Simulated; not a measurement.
# CH3Cl2In: two geometries relaxed, part 2 of 2

Are the two ends of the reaction (1,2-elimination) separate minima, and which lies lower? Each is relaxed from a guess. Meant to form: H4–Cl2; to break: In1–Cl2, H4–C3. The start is a guess near the saddle point, from which both ends are pulled out.

RKS PBE-D4/def2-SVP. The steps go on from the part before.

### Step 4. Pulling towards end B

Springs on the bonds that form and break draw the guess towards this end; the thresholds are loose.

The input, input.yaml:

```yaml
crystal:
  periodic: [false, false, false]
  atoms:
    - { symbol: In, position_ang: [-0.7172, 0.862, -0.5235] }
    - { symbol: Cl, position_ang: [-1.5718, -1.4621, 0.8873] }
    - { symbol: C, position_ang: [1.1165, -0.2557, 0.1835] }
    - { symbol: H, position_ang: [0.1412, -1.1071, 0.6854] }
    - { symbol: Cl, position_ang: [-2.3679, 2.2286, -1.4597] }
    - { symbol: H, position_ang: [1.7052, -0.6005, -0.6597] }
    - { symbol: H, position_ang: [1.694, 0.3349, 0.8867] }
basis:
  gaussian: { orbitals: def2-SVP }
hamiltonian:
  xc: pbe
  dispersion: d4
relax:
  f_tol: 0.15
  max_steps: 25
  restrain:
    - { distance: [3, 1], at: 1.33, k: 30.0 }
    - { distance: [0, 1], at: 3.74, k: 30.0 }
    - { distance: [3, 2], at: 2.37, k: 30.0 }
```

Run with:

```console
> dft run input.yaml --threads 2 --pin off --max-ram 3072MiB --backend cpu --events-out ev --progress --plain --runs-dir out
```

The log of the run:

```text
Warning: RAYON_NUM_THREADS=2 ignored (pool sized by the plan → 2); use --threads N
The last accepted step is kept in <dir> (removed where the run ends without a failure and the disk answers)
Engine: dft, x86_64-unknown-linux-gnu
Functional definition: PBE
  parameter kappa = 0.804
  parameter beta = 0.06672455060314922
  exchange = pbe_x(kappa = kappa, mu = beta*pi^2/3)
  correlation = pbe_c(beta = beta)
1038 factors; their error is unknown
mean field evaluation 1: about -31273.8889 eV, gradient 6.2e1 eV
mean field evaluation 2: about -31199.5040 eV, gradient 1.3e2 eV
mean field evaluation 4: about -31283.7468 eV, gradient 2.1e1 eV
mean field evaluation 8: about -31285.2507 eV, gradient 2.1e-1 eV
mean field evaluation 16: about -31285.2081 eV, gradient 1.1e-3 eV
mean field -31285.20805130 eV, -1149.7101900095 hartree, gradient 3.9e-5 eV, S^2 0.000000; 0 other end points of the search recorded, 0 dependent functions left out
the calculation of the forces begins
reference -31285.20809345 eV, -1149.7101915587 hartree; 32, 32 occupied and 59, 59 virtual orbitals, 1038 factors
relax step   1: F+E_penalty+E_count = -31285.37691369 eV  Δ(F+E_penalty+E_count) = +0.000e0 eV  max|allowed force component| = 2.850e0 eV/Å  E_restraint = 29.11920373 eV  max|allowed force component, restraints' pulls added| = 3.082e1 eV/Å  Δτ_max = 0.0000 Å  (28 SCF iters, accepted)
  distance H 3 - Cl 1 = 1.7610 Å
  distance In 0 - Cl 1 = 2.8499 Å
  distance H 3 - C 2 = 1.3885 Å
these checks for a lower state are left out or cut short: starts, cluster_reference, orbital_swaps, neighbouring_geometries, increment
1038 factors; their error is unknown
mean field -31284.08784137 eV, -1149.6690230540 hartree, gradient 2.3e-5 eV, S^2 0.000000; 0 other end points of the search recorded, 0 dependent functions left out
the calculation of the forces begins
reference -31284.08788353 eV, -1149.6690246032 hartree; 32, 32 occupied and 59, 59 virtual orbitals, 1038 factors
relax step   2: F+E_penalty+E_count = -31284.26169049 eV  Δ(F+E_penalty+E_count) = +1.115e0 eV  max|allowed force component| = 4.014e0 eV/Å  E_restraint = 13.38685598 eV  max|allowed force component, restraints' pulls added| = 2.159e1 eV/Å  Δτ_max = 0.1949 Å  (34 SCF iters, accepted)
  distance H 3 - Cl 1 = 1.6058 Å
  distance In 0 - Cl 1 = 3.1470 Å
  distance H 3 - C 2 = 1.6883 Å
these checks for a lower state are left out or cut short: starts, cluster_reference, orbital_swaps, neighbouring_geometries, increment
1038 factors; their error is unknown
mean field evaluation 32: about -31283.5968 eV, gradient 3.3e-5 eV
mean field -31283.59678864 eV, -1149.6509771990 hartree, gradient 1.0e-5 eV, S^2 0.000000; 0 other end points of the search recorded, 0 dependent functions left out
the calculation of the forces begins
reference -31283.59683099 eV, -1149.6509787552 hartree; 32, 32 occupied and 59, 59 virtual orbitals, 1038 factors
relax step   3: F+E_penalty+E_count = -31283.76532114 eV  Δ(F+E_penalty+E_count) = +4.964e-1 eV  max|allowed force component| = 4.057e0 eV/Å  E_restraint = 4.37911952 eV  max|allowed force component, restraints' pulls added| = 1.156e1 eV/Å  Δτ_max = 0.1949 Å  (35 SCF iters, accepted)
  distance H 3 - Cl 1 = 1.4443 Å
  distance In 0 - Cl 1 = 3.3787 Å
  distance H 3 - C 2 = 1.9849 Å
these checks for a lower state are left out or cut short: starts, cluster_reference, orbital_swaps, neighbouring_geometries, increment
1038 factors; their error is unknown
mean field -31283.68241106 eV, -1149.6541237648 hartree, gradient 4.3e-6 eV, S^2 0.000000; 0 other end points of the search recorded, 0 dependent functions left out
the calculation of the forces begins
reference -31283.68245367 eV, -1149.6541253308 hartree; 32, 32 occupied and 59, 59 virtual orbitals, 1038 factors
relax step   4: F+E_penalty+E_count = -31283.84501051 eV  Δ(F+E_penalty+E_count) = -7.969e-2 eV  max|allowed force component| = 2.484e0 eV/Å  E_restraint = 0.33844147 eV  max|allowed force component, restraints' pulls added| = 2.646e0 eV/Å  Δτ_max = 0.1926 Å  (35 SCF iters, accepted)
  distance H 3 - Cl 1 = 1.3228 Å
  distance In 0 - Cl 1 = 3.6390 Å
  distance H 3 - C 2 = 2.2591 Å
these checks for a lower state are left out or cut short: starts, cluster_reference, orbital_swaps, neighbouring_geometries, increment
1038 factors; their error is unknown
mean field -31283.99930491 eV, -1149.6657693990 hartree, gradient 2.0e-5 eV, S^2 0.000000; 0 other end points of the search recorded, 0 dependent functions left out
the calculation of the forces begins
reference -31283.99934688 eV, -1149.6657709413 hartree; 32, 32 occupied and 59, 59 virtual orbitals, 1038 factors
relax step   5: F+E_penalty+E_count = -31284.16198393 eV  Δ(F+E_penalty+E_count) = -3.170e-1 eV  max|allowed force component| = 8.726e-1 eV/Å  E_restraint = 0.01705374 eV  max|allowed force component, restraints' pulls added| = 1.015e0 eV/Å  Δτ_max = 0.1902 Å  (35 SCF iters, accepted)
  distance H 3 - Cl 1 = 1.3185 Å
  distance In 0 - Cl 1 = 3.7523 Å
  distance H 3 - C 2 = 2.3408 Å
these checks for a lower state are left out or cut short: starts, cluster_reference, orbital_swaps, neighbouring_geometries, increment
1038 factors; their error is unknown
mean field -31284.04429683 eV, -1149.6674228218 hartree, gradient 2.6e-5 eV, S^2 0.000000; 0 other end points of the search recorded, 0 dependent functions left out
the calculation of the forces begins
reference -31284.04433820 eV, -1149.6674243420 hartree; 32, 32 occupied and 59, 59 virtual orbitals, 1038 factors
relax step   6: F+E_penalty+E_count = -31284.20695322 eV  Δ(F+E_penalty+E_count) = -4.497e-2 eV  max|allowed force component| = 5.582e-1 eV/Å  E_restraint = 0.00076360 eV  max|allowed force component, restraints' pulls added| = 6.184e-1 eV/Å  Δτ_max = 0.1947 Å  (28 SCF iters, accepted)
  distance H 3 - Cl 1 = 1.3363 Å
  distance In 0 - Cl 1 = 3.7422 Å
  distance H 3 - C 2 = 2.3726 Å
these checks for a lower state are left out or cut short: starts, cluster_reference, orbital_swaps, neighbouring_geometries, increment
1038 factors; their error is unknown
mean field evaluation 64: about -31284.0385 eV, gradient 1.5e-5 eV
mean field -31284.03853237 eV, -1149.6672109817 hartree, gradient 1.5e-5 eV, S^2 0.000000; 0 other end points of the search recorded, 0 dependent functions left out
the calculation of the forces begins
reference -31284.03857386 eV, -1149.6672125064 hartree; 32, 32 occupied and 59, 59 virtual orbitals, 1038 factors
relax step   7: F+E_penalty+E_count = -31284.20210672 eV  Δ(F+E_penalty+E_count) = +4.846e-3 eV  max|allowed force component| = 7.487e-1 eV/Å  E_restraint = 0.00982803 eV  max|allowed force component, restraints' pulls added| = 1.386e0 eV/Å  Δτ_max = 0.1948 Å  (28 SCF iters, rejected (line search))
  distance H 3 - Cl 1 = 1.3543 Å
  distance In 0 - Cl 1 = 3.7334 Å
  distance H 3 - C 2 = 2.3743 Å
these checks for a lower state are left out or cut short: starts, cluster_reference, orbital_swaps, neighbouring_geometries, increment
1038 factors; their error is unknown
mean field -31284.06363541 eV, -1149.6681335013 hartree, gradient 9.3e-6 eV, S^2 0.000000; 0 other end points of the search recorded, 0 dependent functions left out
the calculation of the forces begins
reference -31284.06367650 eV, -1149.6681350113 hartree; 32, 32 occupied and 59, 59 virtual orbitals, 1038 factors
relax step   8: F+E_penalty+E_count = -31284.22764559 eV  Δ(F+E_penalty+E_count) = -2.069e-2 eV  max|allowed force component| = 3.513e-1 eV/Å  E_restraint = 0.00292966 eV  max|allowed force component, restraints' pulls added| = 1.762e-1 eV/Å  Δτ_max = 0.0974 Å  (29 SCF iters, accepted)
  distance H 3 - Cl 1 = 1.3242 Å
  distance In 0 - Cl 1 = 3.7367 Å
  distance H 3 - C 2 = 2.3577 Å
these checks for a lower state are left out or cut short: starts, cluster_reference, orbital_swaps, neighbouring_geometries, increment
1038 factors; their error is unknown
mean field -31284.07058647 eV, -1149.6683889481 hartree, gradient 1.9e-5 eV, S^2 0.000000; 0 other end points of the search recorded, 0 dependent functions left out
the calculation of the forces begins
reference -31284.07062754 eV, -1149.6683904573 hartree; 32, 32 occupied and 59, 59 virtual orbitals, 1038 factors
relax step   9: F+E_penalty+E_count = -31284.23451829 eV  Δ(F+E_penalty+E_count) = -6.873e-3 eV  max|allowed force component| = 2.104e-1 eV/Å  E_restraint = 0.00219290 eV  max|allowed force component, restraints' pulls added| = 1.358e-1 eV/Å  Δτ_max = 0.0425 Å  (27 SCF iters, accepted)
  distance H 3 - Cl 1 = 1.3270 Å
  distance In 0 - Cl 1 = 3.7366 Å
  distance H 3 - C 2 = 2.3588 Å
1038 factors; their error is unknown
mean field evaluation 96: about -31284.0706 eV, gradient 1.2e-3 eV
mean field -31284.07058647 eV, -1149.6683889481 hartree, gradient 1.9e-5 eV, S^2 0.000000; 1 other end points of the search recorded, 0 dependent functions left out
the calculation of the forces begins
reference -31284.07062754 eV, -1149.6683904573 hartree; 32, 32 occupied and 59, 59 virtual orbitals, 1038 factors
Total energy: -31284.23455936 eV, -1149.6744148406 hartree
Atom 0 at    -0.244726     1.128004    -0.711073 Å, force    -0.069699    -0.028026     0.030385 eV/Å
Atom 1 at    -1.801693    -1.763338     1.071726 Å, force     0.137759     0.098343    -0.062692 eV/Å
Atom 2 at     1.225284    -0.091147     0.077132 Å, force    -0.114029    -0.210422     0.104239 eV/Å
Atom 3 at    -0.526039    -1.451223     0.881452 Å, force     0.152798     0.176158    -0.100238 eV/Å
Atom 4 at    -2.352030     2.001200    -1.293464 Å, force     0.009993    -0.015993     0.005311 eV/Å
Atom 5 at     1.873829    -0.382292    -0.785550 Å, force    -0.061736    -0.005250     0.027988 eV/Å
Atom 6 at     1.825374     0.558895     0.759776 Å, force    -0.055087    -0.014811    -0.004993 eV/Å
Dipole moment:     0.496234     0.357606    -0.216522 e Å
```

Wall time 8 s (2 threads of Intel Xeon 6975P-C (Granite Rapids), shared host); peak memory 0.15 GiB.

The steps of the relaxation:

| step | energy from step 1 (eV) | largest force component (eV/Å) |
| --- | --- | --- |
| 1 | 0.0000 | 2.8497 |
| 2 | 1.1152 | 4.0144 |
| 3 | 1.6116 | 4.0566 |
| 4 | 1.5319 | 2.4844 |
| 5 | 1.2149 | 0.8726 |
| 6 | 1.1700 | 0.5582 |
| 7x | 1.1748 | 0.7487 |
| 8 | 1.1493 | 0.3513 |
| 9 | 1.1424 | 0.2104 |

Step 1 is the start. 1 step was tried and not accepted (marked x). Energies and forces in the table leave out the springs, which the log lists apart; the run stops on the force with the springs' pull added.

After: Bond lengths: In1–C3 2.066 Å, Cl2–H4 1.327 Å, In1–Cl5 2.354 Å, C3–H6 1.118 Å, C3–H7 1.117 Å. Angles: In1–C3–H6 105.8°, In1–C3–H7 105.8°, H6–C3–H7 108.1°, C3–In1–Cl5 161.8°.

Pairs that crossed the distance rule for bonds on the way: came closer Cl2–H4; moved apart In1–Cl2.

### Step 5. Relaxing end B

It starts where the restrained run ended.

The input, input.yaml:

```yaml
crystal:
  periodic: [false, false, false]
  atoms:
    - { symbol: In, position_ang: [-0.244726, 1.128004, -0.711073] }
    - { symbol: Cl, position_ang: [-1.801693, -1.763338, 1.071726] }
    - { symbol: C, position_ang: [1.225284, -0.091147, 0.077132] }
    - { symbol: H, position_ang: [-0.526039, -1.451223, 0.881452] }
    - { symbol: Cl, position_ang: [-2.35203, 2.0012, -1.293464] }
    - { symbol: H, position_ang: [1.873829, -0.382292, -0.78555] }
    - { symbol: H, position_ang: [1.825374, 0.558895, 0.759776] }
basis:
  gaussian: { orbitals: def2-SVP }
hamiltonian:
  xc: pbe
  dispersion: d4
relax:
  f_tol: 0.03
  max_steps: 50
output:
  orbitals: {}
```

Run with:

```console
> dft run input.yaml --threads 2 --pin off --max-ram 3072MiB --backend cpu --events-out ev --progress --plain --runs-dir out
```

The log of the run (excerpt; [...] marks lines left out):

```text
Warning: RAYON_NUM_THREADS=2 ignored (pool sized by the plan → 2); use --threads N
[...]
[... 1 set-up line as earlier in the session ...]
[...]
1038 factors; their error is unknown
[...]
mean field -31284.07057831 eV, -1149.6683886483 hartree, gradient 5.9e-5 eV, S^2 0.000000; 0 other end points of the search recorded, 0 dependent functions left out
[...]
reference -31284.07061983 eV, -1149.6683901740 hartree; 32, 32 occupied and 59, 59 virtual orbitals, 1038 factors
relax step   1: F+E_penalty+E_count = -31284.23451014 eV  Δ(F+E_penalty+E_count) = +0.000e0 eV  max|allowed force component| = 2.104e-1 eV/Å  Δτ_max = 0.0000 Å  (28 SCF iters, accepted)
[...]
relax step   4: F+E_penalty+E_count = -31284.72600326 eV  Δ(F+E_penalty+E_count) = -2.585e-1 eV  max|allowed force component| = 1.368e0 eV/Å  Δτ_max = 0.1945 Å  (35 SCF iters, accepted)
[...]
mean field -31287.35635084 eV, -1149.7891385616 hartree, gradient 1.4e-5 eV, S^2 0.000000; 1 other end points of the search recorded, 0 dependent functions left out
[...]
reference -31287.35639755 eV, -1149.7891402782 hartree; 32, 32 occupied and 59, 59 virtual orbitals, 1038 factors
Total energy: -31287.51130210 eV, -1149.7948329153 hartree
Atom 0 at    -0.977470     0.177467    -0.127432 Å, force     0.000510     0.003765    -0.002256 eV/Å
Atom 1 at    -2.704353    -1.199445     0.725269 Å, force    -0.009944    -0.002460     0.001198 eV/Å
Atom 2 at     1.125843    -0.210950     0.148394 Å, force    -0.020261     0.011227    -0.005397 eV/Å
Atom 3 at     1.242872    -1.155498     0.708484 Å, force     0.013488    -0.009045     0.005192 eV/Å
Atom 4 at    -1.843528     2.033234    -1.316057 Å, force    -0.004826     0.001109    -0.001050 eV/Å
Atom 5 at     1.597183    -0.281521    -0.849275 Å, force     0.010143    -0.004907    -0.003574 eV/Å
Atom 6 at     1.559452     0.636812     0.710617 Å, force     0.010890     0.000311     0.005887 eV/Å
Dipole moment:     0.743259    -0.132777     0.094187 e Å
```

It took 12 s on 2 threads of Intel Xeon 6975P-C (Granite Rapids), shared host; peak memory 0.16 GiB.

Step by step:

| step | energy from step 1 (eV) | largest force component (eV/Å) |
| --- | --- | --- |
| 1 | 0.0000 | 0.2104 |
| 2 | -0.1178 | 0.6925 |
| 3 | -0.2330 | 1.3909 |
| 4 | -0.4915 | 1.3679 |
| 5 | -1.0334 | 2.1619 |
| 6 | -1.6862 | 1.3167 |
| 7 | -2.3941 | 1.4551 |
| 8 | -2.7043 | 1.4077 |
| 9 | -2.9550 | 0.8273 |
| 10 | -3.1291 | 0.5480 |
| 11 | -3.2270 | 0.2335 |
| 12 | -3.2719 | 0.0977 |
| 13 | -3.2763 | 0.0470 |
| 14 | -3.2767 | 0.0203 |

Step 1 is the start.

After: Bond lengths: In1–Cl2 2.368 Å, In1–C3 2.157 Å, C3–H4 1.104 Å, In1–Cl5 2.368 Å, C3–H6 1.106 Å, C3–H7 1.106 Å. Angles: Cl2–In1–C3 124.1°, Cl2–In1–Cl5 111.7°, C3–In1–Cl5 124.2°, In1–C3–H4 108.8°, In1–C3–H6 108.2°, In1–C3–H7 108.0°, H4–C3–H6 111.0°, H4–C3–H7 110.9°, H6–C3–H7 109.9°.

Pairs that crossed the distance rule for bonds on the way: came closer In1–Cl2, C3–H4; moved apart Cl2–H4.

### Step 6. What came out

The summary covers parts 1 to 2.

| quantity | value |
| --- | --- |
| end A | 6 moves, 0.333 eV lower |
| end B | 13 moves, 3.277 eV lower |
| largest difference between the ends | 0.02 Å |
| end B relative to end A | +0.000 eV |

Both starts fell into the same minimum (no atom differs by more than 0.02 Å), so from this start no second minimum was found and no band was run; another arrangement could still be one.
